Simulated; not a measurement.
# Ba: the cost of one run

Computed with an electronic-structure code (DFT PBE+D3(BJ), scalar-relativistic, plane waves, PAW, unless a step's input says otherwise).

**1. The starting structure**

Symmetry: C2/m, No. 12, monoclinic system. The conventional cell has a = 13.537 Å, b = 3.910 Å, c = 27.221 Å, α = 90.00°, β = 90.00°, γ = 90.00°. Ba (site symmetry m) has 4 Ba at 3.91 to 4.14 Å as nearest neighbours. Ba (site symmetry m) is surrounded by 6 Ba at 3.91 to 4.14 Å.

As a file:

```
Ba
1.0
     3.91000    0.00000    0.00000
    -1.95500    6.76849    0.00000
     0.00000    0.00000   27.22140
Ba
4
Direct
  0.35460 0.70920 0.33062
  0.70920 0.41839 0.44354
  0.06379 0.12759 0.55646
  0.41839 0.83678 0.66938
```

Slab cut from the bulk at the bulk's listed lattice constants, lower half held.

**2. Relaxing the atoms**

The input, input.yaml:

```yaml
crystal:
  lattice:
    - [3.91, 0.0, 0.0]
    - [-1.955, 6.76849319, 0.0]
    - [0.0, 0.0, 27.2214025367]
  atoms:
    - { symbol: Ba, position: [0.35459754, 0.70919509, 0.3306222002] }
    - { symbol: Ba, position: [0.70919509, 0.41839018, 0.4435407301] }
    - { symbol: Ba, position: [0.06379263, 0.12758527, 0.5564592699] }
    - { symbol: Ba, position: [0.41839018, 0.83678035, 0.6693777998] }
basis:
  ecutwfc: 420.0
  fft_grid_basis: typed
kpoints:
  mp_grid: { grid: [7, 4, 1] }
hamiltonian:
  xc: pbe
  dispersion: d3bj
  pseudopotentials: { kind: paw }
scf:
  occupations: { method: gaussian, width: 0.1 }
output:
  forces: true
  eigenvalues: true
efield:
  axis: 3
  dipole_correction: true
  ramp_width: 0.04
relax:
  adjacent_minimum: "off"
  f_tol: 0.04
  max_steps: 40
  constraints: [{ sites: [0, 1] }]
```

Launch:

```sh
dft run input.yaml --threads 1 --pin off --max-ram 2211MiB --backend cpu --events-out ev --progress --plain --runs-dir out
```

Q: Estimate wall time and peak memory on 1 thread of Arm Neoverse N1, shared host.

About 20 min, with a peak of 0.72 GiB.
